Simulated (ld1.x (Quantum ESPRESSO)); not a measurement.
# Ytterbium: generating and testing a TM potential

Aim: build the potential from the settings below, then test how well it stands in for the atom: other configurations, scattering, ghost states and the plane-wave cutoff that it needs.

The numbers are computed with ld1.x (Quantum ESPRESSO) 7.5 (PBEsol, scalar-relativistic, spin-unpolarised reference atom).

## Step 1: Settings

Typed settings, in words:

| Quantity | Value |
| --- | --- |
| element | ytterbium (Yb, Z = 70) |
| type | norm-conserving Troullier–Martins (Kleinman–Bylander form) |
| frozen core | [Xe] |
| valence charge | 16 |
| reference configuration | 4f14 5d0 6s1 6p0 (charge +1) |
| partial waves | 6s (bound): rc 2.35 bohr; 6p (bound, empty): rc 3.30 bohr; 5d (bound, empty): rc 2.15 bohr; 4f (bound): rc 0.90 bohr |
| local potential | all-electron potential smoothed inside 2.10 bohr (lloc = -2) |
| core correction | a·sin(br)/r model core inside 0.95 bohr |

An earlier all-electron run gives the scale for the radii.

All-electron outer shells of the reference configuration (PBEsol, scalar-relativistic, ld1.x):

```json
{"shell": "5s", "level (eV)": "-61.79", "outermost node (bohr)": "0.58", "outermost maximum (bohr)": "1.07"}
{"shell": "5p", "level (eV)": "-34.27", "outermost node (bohr)": "0.62", "outermost maximum (bohr)": "1.24"}
{"shell": "4f", "level (eV)": "-9.80", "outermost node (bohr)": "–", "outermost maximum (bohr)": "0.49"}
{"shell": "6s", "level (eV)": "-9.26", "outermost node (bohr)": "1.46", "outermost maximum (bohr)": "3.05"}
{"shell": "5d", "level (eV)": "-6.47", "outermost node (bohr)": "0.70", "outermost maximum (bohr)": "1.94"}
{"shell": "6p", "level (eV)": "-5.48", "outermost node (bohr)": "1.78", "outermost maximum (bohr)": "4.01"}
```

## Step 2: Generation

Contents of Yb.in:

```
 &input
   title='Yb', zed=70., rel=1, dft='PBESOL', iswitch=3,
   config='[Xe] 4f14 5d0 6s1 6p0',
   nld=4, rlderiv=3.60, eminld=-3.0, emaxld=5.0, deld=0.02
 /
 &inputp
   pseudotype=2, tm=.true., lloc=-2, rcloc=2.10,
   nlcc=.true., rcore=0.95,
   file_pseudopw='Yb.UPF', file_wfcaegen='ae.wfc', file_wfcncgen='nc.wfc', file_beta='beta', file_chi='chi'
 /
4
6S  1  0   1.00   0.00  2.35  2.35  0.0
6P  2  1   0.00   0.00  3.30  3.30  0.0
5D  3  2   0.00   0.00  2.15  2.15  0.0
4F  4  3  14.00   0.00  0.90  0.90  0.0
 &test
   configts(1)='4f14 5d0 6s1 6p0'
 /
```

Run with:

```console
$ ld1.x < Yb.in > Yb.out
```

The output, Yb.out (without the banner and most projector matrices):

```text
     Program LD1 v.7.5
     --------------------------- All-electron run ----------------------------

     Yb
     scalar relativistic calculation

     atomic number is 70.00
     dft =PBESOL   lsd =0 sic =0 latt =0  beta=0.20 tr2=1.0E-14
     Exchange-correlation= PBESOL
                           (   1   4  10   8   0   0   0)
     mesh =1269 r(mesh) =  99.63413 a.u. xmin = -7.00 dx = 0.01250
     1 Ry =  13.60569312 eV, c = 137.03599908

     n l     nl                  e(Ry)          e(Ha)          e(eV)
     1 0     1S 1( 2.00)     -4500.2391     -2250.1195    -61228.8720
     2 0     2S 1( 2.00)      -762.8827      -381.4414    -10379.5482
     2 1     2P 1( 6.00)      -672.4501      -336.2251     -9149.1501
     3 0     3S 1( 2.00)      -172.3159       -86.1580     -2344.4779
     3 1     3P 1( 6.00)      -145.0615       -72.5308     -1973.6624
     4 0     4S 1( 2.00)       -34.2749       -17.1374      -466.3332
     4 1     4P 1( 6.00)       -25.3295       -12.6648      -344.6256
     3 2     3D 1(10.00)      -111.8806       -55.9403     -1522.2134
     5 0     5S 1( 2.00)        -4.5418        -2.2709       -61.7942
     5 1     5P 1( 6.00)        -2.5187        -1.2594       -34.2690
     4 2     4D 1(10.00)       -13.5623        -6.7811      -184.5243
     4 3     4F 1(14.00)        -0.7202        -0.3601        -9.7987
     5 2     5D 1( 0.00)        -0.4756        -0.2378        -6.4711
     6 0     6S 1( 1.00)        -0.6806        -0.3403        -9.2599
     6 1     6P 1( 0.00)        -0.4031        -0.2016        -5.4846

     final scf error:  8.9E-15 reached in  41 iterations

     Etot =  -28110.395071 Ry,  -14055.197535 Ha, -382461.408896 eV

     Ekin =   30635.750493 Ry,   15317.875246 Ha,  416820.619796 eV
     Encl =  -69176.786948 Ry,  -34588.393474 Ha, -941198.134449 eV
     Eh   =   11007.151941 Ry,    5503.575971 Ha,  149759.931470 eV
     Exc  =    -576.510556 Ry,    -288.255278 Ha,   -7843.825713 eV

     normalization and overlap integrals

     s(1S/1S) =  1.000000  <r> =   0.0197  <r2> =    0.0005  r(max) =   0.0123
     s(2S/2S) =  1.000000  <r> =   0.0833  <r2> =    0.0082  r(max) =   0.0708
     s(2P/2P) =  1.000000  <r> =   0.0742  <r2> =    0.0067  r(max) =   0.0572
     s(3S/3S) =  1.000000  <r> =   0.2168  <r2> =    0.0537  r(max) =   0.1997
     s(3P/3P) =  1.000000  <r> =   0.2163  <r2> =    0.0542  r(max) =   0.1972
     s(4S/4S) =  1.000000  <r> =   0.4880  <r2> =    0.2689  r(max) =   0.4557
     s(4P/4P) =  1.000000  <r> =   0.5184  <r2> =    0.3059  r(max) =   0.4790
     s(3D/3D) =  1.000000  <r> =   0.1961  <r2> =    0.0451  r(max) =   0.1595
     s(5S/5S) =  1.000000  <r> =   1.2079  <r2> =    1.6456  r(max) =   1.0661
     s(5P/5P) =  1.000000  <r> =   1.4470  <r2> =    2.3909  r(max) =   1.2386
     s(4D/4D) =  1.000000  <r> =   0.5602  <r2> =    0.3647  r(max) =   0.4912
     s(4F/4F) =  1.000000  <r> =   0.7859  <r2> =    0.8597  r(max) =   0.4851
     s(5D/5D) =  1.000000  <r> =   2.7941  <r2> =    9.5608  r(max) =   1.9426
     s(6S/6S) =  1.000000  <r> =   3.5328  <r2> =   14.0800  r(max) =   3.0465
     s(6P/6P) =  1.000000  <r> =   4.6639  <r2> =   24.5680  r(max) =   4.0109

     ------------------------ End of All-electron run ------------------------

     --------------------- Generating NC pseudopotential ---------------------

      Generating local potential from pseudized AE potential:
      Matching radius rcloc =   2.1000
      Enforcing V''(0)=0 (lloc=-2)

      Local pseudo, rcloc= 2.120 Estimated cut-off energy=     7.10 Ry

      Computing core charge for nlcc:

       r > 0.95 : true rho core
       r < 0.95 : rho core = a sin(br)/r    a=  14.74  b=   2.44

      Integrated core pseudo-charge :  13.06

      Wfc   6S  rcut= 2.343  Using Troullier-Martins method

      Wfc   6P  rcut= 3.325  Using Troullier-Martins method

      Wfc   5D  rcut= 2.174  Using Troullier-Martins method

      Wfc   4F  rcut= 0.906  Using Troullier-Martins method

     ------------------- End of pseudopotential generation -------------------

     [... the all-electron block is printed once more ...]


     Computing logarithmic derivative in   3.60663
     Computing logarithmic derivative in   3.60663
     Computing the partial wave expansion
     R is outside the sphere for l=    0 j= 0.00
     R is outside the sphere for l=    1 j= 0.00
     R is outside the sphere for l=    2 j= 0.00
     R is outside the sphere for l=    3 j= 0.00

     ---------------------- Testing the pseudopotential ----------------------

     Yb
     scalar relativistic calculation

     atomic number is 70.00   valence charge is 16.00
     dft =PBESOL   lsd =0 sic =0 latt =0  beta=0.20 tr2=1.0E-14
     mesh =1269 r(mesh) =  99.63413 xmin = -7.00 dx = 0.01250

     n l     nl             e AE (Ry)        e PS (Ry)    De AE-PS (Ry)
     4 3     4F   1(14.00)       -0.72019       -0.72009       -0.00010
     3 2     5D   1( 0.00)       -0.47562       -0.47562       -0.00000
     1 0     6S   1( 1.00)       -0.68059       -0.68059       -0.00000
     2 1     6P   1( 0.00)       -0.40311       -0.40311       -0.00000

     eps = 2.2E-16  iter =  9

     Etot =  -28110.395071 Ry,  -14055.197535 Ha, -382461.408896 eV
     Etotps =  -265.521157 Ry,    -132.760578 Ha,   -3612.599377 eV

     Ekin =     608.716775 Ry,     304.358387 Ha,    8282.013634 eV
     Encl =    -505.967222 Ry,    -252.983611 Ha,   -6884.034747 eV
     Ehrt =     241.930838 Ry,     120.965419 Ha,    3291.636734 eV
     Ecxc =     -59.399582 Ry,     -29.699791 Ha,    -808.172486 eV
     (Ecc =     -18.769449 Ry,      -9.384724 Ha,    -255.371363 eV)
     Epseu=    -550.801965 Ry,    -275.400983 Ha,   -7494.042511 eV

     ---------------------- End of pseudopotential test ----------------------
```

It took 2.6 s on 1 thread of Neoverse-V1, shared host. (Generation and the later configuration tests together.)

All-electron and pseudo partial waves u(r) = r·R(r), from the program's wave files:

```
r (bohr)    6p AE   6p PS    5d AE   5d PS
   0.165  -0.0867  0.0020   0.1191  0.0029
   0.330   0.1005  0.0077  -0.1778  0.0217
   0.495   0.0973  0.0171  -0.2091  0.0671
   0.660  -0.0427  0.0299  -0.0495  0.1409
   0.825  -0.1638  0.0455   0.1406  0.2353
   0.990  -0.2235  0.0635   0.3013  0.3364
   1.155  -0.2274  0.0835   0.4211  0.4296
   1.320  -0.1921  0.1052   0.5042  0.5046
   1.485  -0.1330  0.1284   0.5579  0.5573
   1.650  -0.0614  0.1531   0.5895  0.5893
   1.815   0.0146  0.1797   0.6047  0.6047
   1.980   0.0900  0.2086   0.6081  0.6081
   2.145   0.1616  0.2401   0.6028  0.6028
   2.310   0.2275  0.2744   0.5916  0.5916
   2.475   0.2867  0.3112   0.5761  0.5761
   2.640   0.3390  0.3494   0.5578  0.5578
   2.805   0.3841  0.3874   0.5376  0.5376
   2.970   0.4224  0.4230   0.5162  0.5162
   3.135   0.4539  0.4540   0.4940  0.4940
   3.300   0.4792  0.4792   0.4714  0.4714
   3.465   0.4985  0.4985   0.4486  0.4486
   3.630   0.5123  0.5123   0.4257  0.4257
   3.795   0.5208  0.5208   0.4030  0.4030
   3.960   0.5248  0.5248   0.3804  0.3804
   4.125   0.5246  0.5246   0.3583  0.3583
   4.290   0.5207  0.5207   0.3366  0.3366
```

## Step 3: Configuration tests

Contents of Yb.test.in:

```
 &input
   title='Yb', zed=70., rel=1, dft='PBESOL', iswitch=2,
   config='[Xe] 4f14 5d0 6s1 6p0'
 /
 &test
   file_pseudo='Yb.UPF', nconf=8,
   configts(1)='4f14 5d0 6s1 6p0',
   configts(2)='4f14 5d0 6s2 6p0',
   configts(3)='4f14 5d0 6s0 6p0',
   configts(4)='4f13 5d0 6s0 6p0',
   configts(5)='4f14 5d0 6s0 6p2',
   configts(6)='4f13 5d1 6s1 6p0',
   configts(7)='4f14 5d1 6s0 6p0',
   configts(8)='4f14 5d1 6s1 6p0'
 /
```

Run with:

```console
$ ld1.x < Yb.test.in > Yb.test.out
```

Yb.test.out, the pseudopotential blocks, each with the warnings that came before it:

```text
     ---------------------- Testing the pseudopotential ----------------------

     Yb
     scalar relativistic calculation

     atomic number is 70.00   valence charge is 16.00
     dft =PBESOL   lsd =0 sic =0 latt =0  beta=0.20 tr2=1.0E-14
     mesh =1269 r(mesh) =  99.63413 xmin = -7.00 dx = 0.01250

     n l     nl             e AE (Ry)        e PS (Ry)    De AE-PS (Ry)
     4 3     4F   1(14.00)       -0.72019       -0.72009       -0.00010
     3 2     5D   1( 0.00)       -0.47562       -0.47562       -0.00000
     1 0     6S   1( 1.00)       -0.68059       -0.68059       -0.00000
     2 1     6P   1( 0.00)       -0.40311       -0.40311       -0.00000

     eps = 8.1E-15  iter =  8

     Etot =  -28110.395071 Ry,  -14055.197535 Ha, -382461.408896 eV
     Etotps =  -265.521155 Ry,    -132.760577 Ha,   -3612.599347 eV

     Ekin =     608.716779 Ry,     304.358390 Ha,    8282.013696 eV
     Encl =    -505.967221 Ry,    -252.983610 Ha,   -6884.034737 eV
     Ehrt =     241.930837 Ry,     120.965419 Ha,    3291.636726 eV
     Ecxc =     -59.399582 Ry,     -29.699791 Ha,    -808.172486 eV
     (Ecc =     -18.769449 Ry,      -9.384724 Ha,    -255.371363 eV)
     Epseu=    -550.801968 Ry,    -275.400984 Ha,   -7494.042546 eV

     ---------------------- End of pseudopotential test ----------------------

     ---------------------- Testing the pseudopotential ----------------------

     Yb
     [...]
     n l     nl             e AE (Ry)        e PS (Ry)    De AE-PS (Ry)
     4 3     4F   1(14.00)       -0.22488       -0.24036        0.01548  !
     3 2     5D   1( 0.00)       -0.04986       -0.05241        0.00255
     1 0     6S   1( 2.00)       -0.28930       -0.29173        0.00243
     2 1     6P   1( 0.00)       -0.07968       -0.08084        0.00116

     eps = 4.8E-15  iter = 13

     Etot =  -28110.876065 Ry,  -14055.438033 Ha, -382467.953163 eV
     Etotps =  -266.003931 Ry,    -133.001965 Ha,   -3619.167849 eV
     dEtot_ae =      -0.480995 Ry
     dEtot_ps =      -0.482776 Ry,   Delta E=       0.001781 Ry

     [...]
     ---------------------- End of pseudopotential test ----------------------

     Warning: n=1, l=0 expected 0 nodes, found 1
     ---------------------- Testing the pseudopotential ----------------------

     Yb
     [...]
     n l     nl             e AE (Ry)        e PS (Ry)    De AE-PS (Ry)
     4 3     4F   1(14.00)       -1.29810       -1.30597        0.00787  !
     3 2     5D   1( 0.00)       -0.97780       -0.98524        0.00745  !
     1 0     6S   1( 0.00)       -1.10689       -1.14156        0.03467  !
     2 1     6P   1( 0.00)       -0.75592       -0.76292        0.00700  !

     eps = 8.0E-15  iter = 14

     Etot =  -28109.503842 Ry,  -14054.751921 Ha, -382449.283110 eV
     Etotps =  -264.627672 Ry,    -132.313836 Ha,   -3600.442895 eV
     dEtot_ae =       0.891229 Ry
     dEtot_ps =       0.893483 Ry,   Delta E=      -0.002254 Ry

     [...]
     ---------------------- End of pseudopotential test ----------------------

     Warning: n=2, l=1 expected 0 nodes, found 1
     Warning: n=4, l=3 expected 0 nodes, found 1
     ---------------------- Testing the pseudopotential ----------------------

     Yb
     [...]
     n l     nl             e AE (Ry)        e PS (Ry)    De AE-PS (Ry)
     4 3     4F   1(13.00)       -2.64933       -2.91242        0.26308  !
     3 2     5D   1( 0.00)       -1.83833       -1.91477        0.07644  !
     1 0     6S   1( 0.00)       -1.76671       -1.76671        0.00000
     2 1     6P   1( 0.00)       -1.31074       -1.53560        0.22487  !

     eps = 8.3E-15  iter =  8

     Etot =  -28107.546796 Ry,  -14053.773398 Ha, -382422.656151 eV
     Etotps =  -262.550149 Ry,    -131.275074 Ha,   -3572.176755 eV
     dEtot_ae =       2.848274 Ry
     dEtot_ps =       2.971006 Ry,   Delta E=      -0.122732 Ry

     [...]
     ---------------------- End of pseudopotential test ----------------------

     ---------------------- Testing the pseudopotential ----------------------

     Yb
     [...]
     n l     nl             e AE (Ry)        e PS (Ry)    De AE-PS (Ry)
     4 3     4F   1(14.00)       -0.44787       -0.46419        0.01632  !
     3 2     5D   1( 0.00)       -0.20016       -0.20561        0.00545  !
     1 0     6S   1( 0.00)       -0.40734       -0.40950        0.00216
     2 1     6P   1( 2.00)       -0.17145       -0.17162        0.00017

     eps = 5.1E-15  iter = 10

     Etot =  -28110.430673 Ry,  -14055.215337 Ha, -382461.893293 eV
     Etotps =  -265.555849 Ry,    -132.777925 Ha,   -3613.071390 eV
     dEtot_ae =      -0.035603 Ry
     dEtot_ps =      -0.034694 Ry,   Delta E=      -0.000908 Ry

     [...]
     ---------------------- End of pseudopotential test ----------------------

     BEWARE! Errors in PS-KS equations
     ---------------------- Testing the pseudopotential ----------------------

     Yb
     [...]
     n l     nl             e AE (Ry)        e PS (Ry)    De AE-PS (Ry)
     4 3     4F   1(13.00)       -1.19995       -1.96393        0.76398  !
     3 2     5D   1( 1.00)       -0.58709       -1.13702        0.54993  !
     1 0     6S   1( 1.00)       -0.74149       -0.74149        0.00000
     2 1     6P   1( 0.00)       -0.43714       -0.43714        0.00000

     eps = 2.5E-15  iter = 21

     Etot =  -28109.969174 Ry,  -14054.984587 Ha, -382455.614282 eV
     Etotps =  -264.807223 Ry,    -132.403611 Ha,   -3602.885810 eV
     dEtot_ae =       0.425896 Ry
     dEtot_ps =       0.713932 Ry,   Delta E=      -0.288036 Ry

     [...]
     ---------------------- End of pseudopotential test ----------------------

     ---------------------- Testing the pseudopotential ----------------------

     Yb
     [...]
     n l     nl             e AE (Ry)        e PS (Ry)    De AE-PS (Ry)
     4 3     4F   1(14.00)       -0.61333       -0.60079       -0.01255  !
     3 2     5D   1( 1.00)       -0.40779       -0.40506       -0.00273
     1 0     6S   1( 0.00)       -0.62889       -0.62978        0.00088
     2 1     6P   1( 0.00)       -0.36836       -0.37044        0.00208

     eps = 8.4E-15  iter =  9

     Etot =  -28110.181658 Ry,  -14055.090829 Ha, -382458.505270 eV
     Etotps =  -265.305883 Ry,    -132.652941 Ha,   -3609.670422 eV
     dEtot_ae =       0.213413 Ry
     dEtot_ps =       0.215272 Ry,   Delta E=      -0.001859 Ry

     [...]
     ---------------------- End of pseudopotential test ----------------------

     ---------------------- Testing the pseudopotential ----------------------

     Yb
     [...]
     n l     nl             e AE (Ry)        e PS (Ry)    De AE-PS (Ry)
     4 3     4F   1(14.00)       -0.20610       -0.20706        0.00095
     3 2     5D   1( 1.00)       -0.05172       -0.05186        0.00014
     1 0     6S   1( 1.00)       -0.29221       -0.29459        0.00238
     2 1     6P   1( 0.00)       -0.09111       -0.09291        0.00181

     eps = 2.9E-15  iter = 16

     Etot =  -28110.635980 Ry,  -14055.317990 Ha, -382464.686638 eV
     Etotps =  -265.762439 Ry,    -132.881219 Ha,   -3615.882184 eV
     dEtot_ae =      -0.240910 Ry
     dEtot_ps =      -0.241284 Ry,   Delta E=       0.000374 Ry

     [...]
     ---------------------- End of pseudopotential test ----------------------
```

1 test gave no usable energy difference (4f13 5d1 6s1 6p0).

Excitation and ionisation energies from 4f14 5d0 6s1 6p0, with the error of the potential. A star marks tests that logged a warning.

```tsv
valence configuration	charge	ΔE all-electron (eV)	error AE − PS (meV)
4f14 5d0 6s2 6p0	0	-6.544	+24
4f14 5d0 6s0 6p0 *	+2	12.126	-31
4f13 5d0 6s0 6p0 *	+3	38.753	-1670
4f14 5d0 6s0 6p2	0	-0.484	-12
4f14 5d1 6s0 6p0	+1	2.904	-25
4f14 5d1 6s1 6p0	0	-3.278	+5.1
```

## Step 4: Does it scatter like the atom?

Taken from the files of the generation run. The phase is arctan(r·u′/u) with u = r·R, unwrapped, with energies in Ry. A pole is an energy at which the radial function vanishes at the test radius. The pseudo phase is shifted by a multiple of π to meet the all-electron one at the reference energy. Levels narrower than the energy grid can be missing from the poles. The last column is the largest difference on the grid between −1 and +1 Ry.

| channel | radius (bohr) | reference (Ry) | poles AE | poles PS | window around the reference with phases within 0.05 rad (Ry) | largest difference near zero (rad) |
| --- | --- | --- | --- | --- | --- | --- |
| s | 3.61 | -0.68 | 0.25, 4.89 | -0.53, 0.39 | below -0.6 | 3.113 |
| p | 3.61 | -0.40 | -2.50, 1.19 | 0.32, 1.84 | -2.4 to -0.2 | 2.929 |
| d | 3.61 | -0.48 | -0.16, 2.96 | -0.16, 2.98 | below 4.9 | 0.007 |
| f | 3.61 | -0.72 | -0.71, 1.92 | -0.71, 2.10 | below 0.4 | 0.123 |

Phases (rad) along the scan:

```
E (Ry)    s AE    s PS    p AE     p PS
 -3.00   1.375   1.373   1.375   -1.756
 -2.52   1.345   1.343  -1.337   -1.778
 -2.04   1.296   1.293  -1.792   -1.811
 -1.56   1.197   1.190  -1.851   -1.865
 -1.08   0.858   0.839  -1.957   -1.969
 -0.60  -0.887  -0.902  -2.269   -2.275
 -0.12  -1.450  -4.560  -3.705   -3.770
  0.36  -1.595  -4.707  -4.464   -4.798
  0.84  -1.686  -4.789  -4.645   -7.574
  1.32  -1.790  -4.865  -4.734   -7.768
  1.80  -2.011  -4.977  -4.803   -7.848
  2.28  -3.084  -5.277  -4.885   -7.907
  2.76  -4.288  -6.730  -5.041   -7.970
  3.24  -4.522  -7.523  -5.690   -8.072
  3.72  -4.612  -7.698  -7.303   -8.392
  4.20  -4.663  -7.776  -7.631  -10.228
  4.68  -4.699  -7.825  -7.735  -10.766
```

## Step 5: Plane-wave convergence, by spherical Bessel functions

This step uses the generator's waves and projectors in a separate script. Basis: spherical Bessel functions vanishing at 20 bohr, q² up to the cutoff; potential fixed at the reference.

All-electron valence levels (Ry): 6s -0.6806, 6p -0.4031, 5d -0.4756, 4f -0.7202. The lowest levels of each channel (Ry) by cutoff; the last column sums, over occupied levels, occupation times the distance from the level at 400 Ry. A positive value at high cutoff is not a bound level.

```
cutoff (Ry)     s #1     p #1     d #1     f #1  Σ f·Δε (mRy)
          8  -0.6739  -0.4027  -0.4009  -0.0702        9071.1
         18  -0.6790  -0.4031  -0.4723  -0.0703        9065.6
         35  -0.6803  -0.4031  -0.4756  -0.0703        9064.3
         55  -0.6805  -0.4031  -0.4756  -0.0703        9064.0
         90  -0.6806  -0.4031  -0.4756  -0.0703        9063.7
        140  -0.6806  -0.4031  -0.4756  -0.0703        9063.2
        230  -0.6806  -0.4031  -0.4756  -0.1116        8484.8
        400  -0.6806  -0.4031  -0.4756  -0.7177           0.0
```

The sum stays within 10 mRy only somewhere over 300 Ry and within 1 mRy only somewhere over 300 Ry. The sum leaves out empty levels, which can need more. Ghost test: no level below the all-electron spectrum of its channel (s, p, d, f tested).

## Step 6: Outcome

```
                                                quantity                                                                              value
               cutoffs for 10 and 1 mRy, occupied levels                                                        over 300 Ry and over 300 Ry
                                            bound ghosts           none below the valence levels; a pole at negative energy in s is suspect
                            largest test error (AE − PS)  -1670 meV, for 4f13 5d0 6s0 6p0 (one of 3 tests with a warning) (1 test unsolved)
largest phase difference near zero energy, channels read                                                                          3.113 rad
```

The worst unpolarised test, 4f13 5d0 6s0 6p0, is off by 1670 meV on 38.8 eV; by total energies transferability rates as poor. Of the tests 1 gave no usable energy difference, which is a warning in itself. The potential is very hard: the looser tolerance needs over 300 Ry. The slowest occupied level is 4f: taken alone it needs over 300 Ry to come within 1 mRy, against 25 Ry for 6s. The ghost test, which looks below the valence levels, finds nothing, but the pseudo curve has an extra pole at negative energy (s at -0.53 Ry): a spurious bound state among the atom's levels is likely, and the file can't be cleared. Near zero energy the largest phase difference among the channels read is 3.11 rad, in the s channel. A step near π is an extra or missing state, not a misfit of shape. The pseudo curves have poles with no partner nearby in the atom's: s at -0.53 Ry, p at 0.32 Ry. At positive energy that is a spurious or a displaced resonance.
